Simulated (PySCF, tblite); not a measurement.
# C₈H₁₃FN+, a complex of two parts: infrared bands, interaction energy and NMR shifts, part 2 of 3

tblite 0.8.0 and PySCF 2.14.0. Atoms count from 0, parts from 1.

## (5) Nuclear shieldings: PBE0/pcSseg-1

Job settings and geometry (Å):

```
{"job": {"kind": "nmr", "xc": "PBE0", "basis": "pcSseg-1"}, "charge": 1, "multiplicity": 1, "parts": [{"atoms": "0-11", "charge": 0, "multiplicity": 1}, {"atoms": "12-22", "charge": 1, "multiplicity": 1}]}
F      2.603107    -0.088061    -0.578745
C      1.240707    -0.005004    -0.337405
C      0.527316    -1.178892    -0.224359
C     -0.833860    -1.090122     0.018446
C     -1.441098     0.148758     0.141406
C     -0.694973     1.309789     0.021308
C      0.667736     1.243001    -0.221804
H      1.021478    -2.132588    -0.323027
H     -1.416220    -1.992809     0.111370
H     -2.501304     0.208905     0.331169
H     -1.170786     2.272630     0.116800
H      1.269327     2.132914    -0.318407
C      5.591389    -1.759121    -0.057523
N      5.415731    -0.529499    -0.853158
C      6.000557    -0.629915    -2.203460
H      6.649487    -1.962149     0.094769
H      5.106786    -1.653060     0.910396
H      5.145228    -2.602509    -0.580434
H      4.404382    -0.330720    -0.927567
H      5.840064     0.260215    -0.353246
H      5.853888     0.298253    -2.751071
H      7.067755    -0.834619    -2.137471
H      5.521867    -1.438778    -2.751758
```

With the program's defaults for keys left out, this is: GIAO PBE0/pcSseg-1 NMR shielding, non-relativistic, gas phase.

The program printed:

```text
coarse grid: 18896 points
cycle   1  E = -466.3074145320  dE =  1.611e+00  |g| = 5.493e-01  |ddm| = 4.208e+00
cycle   2  E = -466.2709422071  dE =  3.647e-02  |g| = 7.081e-01  |ddm| = 9.978e-01
cycle   3  E = -466.3732450922  dE = -1.023e-01  |g| = 1.036e-01  |ddm| = 5.545e-01
cycle   4  E = -466.3754293479  dE = -2.184e-03  |g| = 5.215e-02  |ddm| = 1.346e-01
cycle   5  E = -466.3761454977  dE = -7.161e-04  |g| = 1.089e-02  |ddm| = 5.677e-02
cycle   6  E = -466.3761717243  dE = -2.623e-05  |g| = 3.050e-03  |ddm| = 1.141e-02
cycle   7  E = -466.3761738299  dE = -2.106e-06  |g| = 5.360e-04  |ddm| = 2.566e-03
final grid: 182096 points
cycle   8  E = -466.4393713611  dE = -5.481e-05  |g| = 1.082e-02  |ddm| = 3.889e-02
cycle   9  E = -466.4393612097  dE =  1.015e-05  |g| = 1.354e-02  |ddm| = 1.890e-02
cycle  10  E = -466.4393985535  dE = -3.734e-05  |g| = 1.668e-03  |ddm| = 1.022e-02
cycle  11  E = -466.4393989995  dE = -4.460e-07  |g| = 2.443e-04  |ddm| = 1.286e-03
cycle  12  E = -466.4393990091  dE = -9.627e-09  |g| = 4.415e-05  |ddm| = 1.914e-04
cycle  13  E = -466.4393990094  dE = -2.941e-10  |g| = 2.625e-05  |ddm| = 4.670e-05
converged SCF energy = -466.4393990094

GIAO shielding tensors (ppm)
atom      isotropic    diamagn.    paramagn.     s11        s22        s33       span
  0 F      332.615     485.579    -152.963    276.723    354.861    366.260     89.537
  1 C       12.885     260.880    -247.995    -65.651     40.057     64.248    129.899
  2 C       68.206     258.196    -189.990    -16.181     52.977    167.822    184.004
  3 C       48.661     255.723    -207.062    -57.930     27.254    176.659    234.590
  4 C       51.806     254.967    -203.161    -58.036     30.721    182.732    240.768
  5 C       48.336     255.671    -207.335    -58.126     26.324    176.809    234.936
  6 C       67.682     257.594    -189.912    -16.358     50.674    168.730    185.088
  7 H       24.380      33.909      -9.529     20.406     24.483     28.252      7.846
  8 H       23.717      31.708      -7.991     20.119     24.218     26.814      6.695
  9 H       23.774      31.334      -7.560     20.375     24.504     26.443      6.069
 10 H       23.694      31.411      -7.717     20.122     24.278     26.682      6.560
 11 H       24.284      32.794      -8.510     20.354     24.407     28.091      7.737
 12 C      148.697     245.251     -96.554    125.070    132.112    188.910     63.840
 13 N      214.755     321.744    -106.989    210.750    214.618    218.896      8.145
 14 C      149.030     235.911     -86.880    125.048    132.486    189.557     64.508
 15 H       28.506      22.645       5.861     24.325     26.238     34.956     10.631
 16 H       28.191      32.558      -4.366     23.824     26.268     34.482     10.658
 17 H       28.503      30.418      -1.916     25.218     26.018     34.272      9.054
 18 H       25.033      47.532     -22.499     14.712     18.467     41.920     27.208
 19 H       27.318      29.912      -2.593     21.135     23.306     37.514     16.379
 20 H       28.249      25.076       3.173     23.661     25.801     35.285     11.624
 21 H       28.511      17.532      10.979     24.501     26.061     34.970     10.469
 22 H       28.524      25.651       2.873     24.723     26.587     34.263      9.540

== part 1 alone, relaxed ==
coarse grid: 10704 points
cycle   1  E = -330.9809029347  dE =  1.237e+00  |g| = 4.874e-01  |ddm| = 3.367e+00
cycle   2  E = -330.9555894486  dE =  2.531e-02  |g| = 6.271e-01  |ddm| = 9.116e-01
cycle   3  E = -331.0275301321  dE = -7.194e-02  |g| = 8.727e-02  |ddm| = 5.016e-01
cycle   4  E = -331.0292952117  dE = -1.765e-03  |g| = 3.500e-02  |ddm| = 1.136e-01
cycle   5  E = -331.0296067890  dE = -3.116e-04  |g| = 9.502e-03  |ddm| = 3.783e-02
cycle   6  E = -331.0296264043  dE = -1.962e-05  |g| = 2.680e-03  |ddm| = 1.059e-02
cycle   7  E = -331.0296280280  dE = -1.624e-06  |g| = 5.517e-04  |ddm| = 2.778e-03
final grid: 105712 points
cycle   8  E = -331.0767612844  dE = -2.782e-05  |g| = 7.378e-03  |ddm| = 3.531e-02
cycle   9  E = -331.0767549687  dE =  6.316e-06  |g| = 9.712e-03  |ddm| = 1.539e-02
cycle  10  E = -331.0767742992  dE = -1.933e-05  |g| = 1.229e-03  |ddm| = 8.845e-03
cycle  11  E = -331.0767745492  dE = -2.500e-07  |g| = 1.652e-04  |ddm| = 1.195e-03
cycle  12  E = -331.0767745535  dE = -4.351e-09  |g| = 3.919e-05  |ddm| = 1.568e-04
cycle  13  E = -331.0767745537  dE = -1.031e-10  |g| = 3.342e-05  |ddm| = 6.454e-05
cycle  14  E = -331.0767745540  dE = -3.109e-10  |g| = 2.162e-06  |ddm| = 3.223e-05
converged SCF energy = -331.0767745540

GIAO shielding tensors (ppm)
atom      isotropic    diamagn.    paramagn.     s11        s22        s33       span
  0 F      284.968     476.714    -191.745    207.079    299.233    348.594    141.515
  1 C       13.792     251.471    -237.679    -74.360     30.577     85.160    159.520
  2 C       65.538     255.387    -189.848    -21.746     49.630    168.730    190.476
  3 C       51.189     254.207    -203.017    -57.602     34.976    176.194    233.796
  4 C       58.001     253.366    -195.365    -50.394     43.924    180.471    230.865
  5 C       51.218     254.184    -202.966    -57.474     34.915    176.214    233.687
  6 C       65.570     255.370    -189.800    -21.623     49.570    168.762    190.384
  7 H       24.349      30.124      -5.775     20.886     24.718     27.442      6.556
  8 H       24.059      30.554      -6.496     20.766     24.554     26.856      6.089
  9 H       24.326      30.701      -6.375     21.088     24.962     26.928      5.840
 10 H       24.057      30.544      -6.487     20.764     24.560     26.846      6.082
 11 H       24.348      30.113      -5.765     20.885     24.723     27.436      6.551

== part 2 alone, relaxed ==
coarse grid: 8200 points
cycle   1  E = -135.3072787312  dE =  3.970e-01  |g| = 2.950e-01  |ddm| = 2.507e+00
cycle   2  E = -135.3067257878  dE =  5.529e-04  |g| = 3.422e-01  |ddm| = 5.049e-01
cycle   3  E = -135.3298642690  dE = -2.314e-02  |g| = 3.540e-02  |ddm| = 1.886e-01
cycle   4  E = -135.3300885612  dE = -2.243e-04  |g| = 8.581e-03  |ddm| = 2.760e-02
cycle   5  E = -135.3301031622  dE = -1.460e-05  |g| = 3.374e-03  |ddm| = 7.573e-03
cycle   6  E = -135.3301059165  dE = -2.754e-06  |g| = 2.073e-04  |ddm| = 2.428e-03
final grid: 76384 points
cycle   7  E = -135.3438051222  dE = -2.342e-05  |g| = 7.083e-03  |ddm| = 1.619e-02
cycle   8  E = -135.3438036742  dE =  1.448e-06  |g| = 7.583e-03  |ddm| = 9.072e-03
cycle   9  E = -135.3438173003  dE = -1.363e-05  |g| = 5.372e-04  |ddm| = 4.786e-03
cycle  10  E = -135.3438173519  dE = -5.158e-08  |g| = 1.674e-04  |ddm| = 3.441e-04
cycle  11  E = -135.3438173571  dE = -5.282e-09  |g| = 1.841e-05  |ddm| = 8.671e-05
cycle  12  E = -135.3438173572  dE = -7.006e-11  |g| = 2.100e-06  |ddm| = 1.523e-05
converged SCF energy = -135.3438173572

GIAO shielding tensors (ppm)
atom      isotropic    diamagn.    paramagn.     s11        s22        s33       span
  0 C      147.723     248.326    -100.603    122.920    130.796    189.453     66.533
  1 N      212.825     320.423    -107.598    210.414    213.573    214.487      4.074
  2 C      147.754     248.323    -100.569    122.987    130.775    189.501     66.514
  3 H       28.362      28.953      -0.590     24.527     26.237     34.324      9.797
  4 H       28.111      27.647       0.464     23.744     25.365     35.224     11.480
  5 H       28.362      28.955      -0.594     24.532     26.229     34.324      9.791
  6 H       26.940      30.055      -3.116     19.833     23.682     37.304     17.471
  7 H       26.942      30.067      -3.125     19.828     23.693     37.306     17.478
  8 H       28.118      27.654       0.463     23.747     25.372     35.234     11.486
  9 H       28.368      28.963      -0.594     24.536     26.241     34.328      9.791
 10 H       28.362      28.950      -0.588     24.532     26.225     34.330      9.798
```

Wall time 35 s (1 thread of AMD EPYC 9R45, shared host); peak memory 1.1 GiB.

The references, computed at this level on geometries of the same kind, shield at (ppm): 1H TMS 31.72, 13C TMS 186.9, 19F CFCl3 170.9, 15N NH3 267.7. Their shielding less the atom's gives the shift. The references are single molecules in the gas phase, so shifts against H2O, NH3, PH3, H3PO4 or CFCl3 are not on the usual liquid scales and can be off by tens of ppm.

| atoms | environment | σ (ppm) | δ (ppm) |
| --- | --- | --- | --- |
| C1 | carbon bonded to 2 C, F | 12.9 | 174.0 |
| C5 | carbon bonded to 2 C, H | 48.3 | 138.6 |
| C3 | carbon bonded to 2 C, H | 48.7 | 138.3 |
| C4 | carbon bonded to 2 C, H | 51.8 | 135.1 |
| C6 | carbon bonded to 2 C, H | 67.7 | 119.2 |
| C2 | carbon bonded to 2 C, H | 68.2 | 118.7 |
| C12 | carbon bonded to N, 3 H | 148.7 | 38.2 |
| C14 | carbon bonded to N, 3 H | 149.0 | 37.9 |
| H10 | hydrogen on a carbon bonded to 2 C | 23.69 | 8.02 |
| H8 | hydrogen on a carbon bonded to 2 C | 23.72 | 8.00 |
| H9 | hydrogen on a carbon bonded to 2 C | 23.77 | 7.94 |
| H11 | hydrogen on a carbon bonded to 2 C | 24.28 | 7.43 |
| H7 | hydrogen on a carbon bonded to 2 C | 24.38 | 7.34 |
| H18 | hydrogen on a nitrogen bonded to 2 C | 25.03 | 6.68 |
| H19 | hydrogen on a nitrogen bonded to 2 C | 27.32 | 4.40 |
| H16 | hydrogen on a carbon bonded to N | 28.19 | 3.53 |
| H20 | hydrogen on a carbon bonded to N | 28.25 | 3.47 |
| H17 | hydrogen on a carbon bonded to N | 28.50 | 3.21 |
| H15 | hydrogen on a carbon bonded to N | 28.51 | 3.21 |
| H21 | hydrogen on a carbon bonded to N | 28.51 | 3.21 |
| H22 | hydrogen on a carbon bonded to N | 28.52 | 3.19 |
| F0 | fluorine bonded to C | 332.6 | -161.7 |
| N13 | nitrogen bonded to 2 C, 2 H | 214.8 | 53.0 |

The run also stored atomic charges by several schemes (e):

| atoms | Mulliken | IAO | Hirshfeld | ESP fit |
| --- | --- | --- | --- | --- |
| F0 | -0.39 | -0.32 | -0.08 | -0.33 |
| C1 | 0.29 | 0.27 | 0.08 | 0.47 |
| C2 | -0.12 | -0.19 | -0.07 | -0.34 |
| C3 | -0.07 | -0.13 | -0.03 | -0.04 |
| C4 | -0.06 | -0.14 | -0.03 | -0.23 |
| C5 | -0.07 | -0.13 | -0.02 | -0.01 |
| C6 | -0.11 | -0.19 | -0.06 | -0.37 |
| C12 | -0.16 | -0.33 | -0.01 | -0.32 |
| N13 | -0.35 | -0.18 | 0.05 | 0.06 |
| C14 | -0.16 | -0.33 | -0.01 | -0.28 |

Mayer bond orders: F0–C1 0.70, C1–C2 1.43, C2–C3 1.42, C3–C4 1.45, C4–C5 1.44, C5–C6 1.42, C6–C1 1.43, C12–N13 0.91, N13–C14 0.91.

Ring of atoms C1, C2, C3, C4, C5, C6: NICS(0) -10.8, NICS(1) -11.7, NICS(1)zz -29.1 ppm (means of both faces).

What binding changes (parts relaxed alone, same level, their own basis):

| atom | σ alone (ppm) | σ in the cluster | shift on binding (ppm) |
| --- | --- | --- | --- |
| F0 | 284.97 | 332.62 | -47.65 |
| C4 | 58.00 | 51.81 | +6.19 |
| C5 | 51.22 | 48.34 | +2.88 |
| C2 | 65.54 | 68.21 | -2.67 |
| C3 | 51.19 | 48.66 | +2.53 |
| H18 | 26.94 | 25.03 | +1.91 |
| H9 | 24.33 | 23.77 | +0.55 |
| H19 | 26.94 | 27.32 | -0.38 |
| H10 | 24.06 | 23.69 | +0.36 |

[end of part 2 of 3]
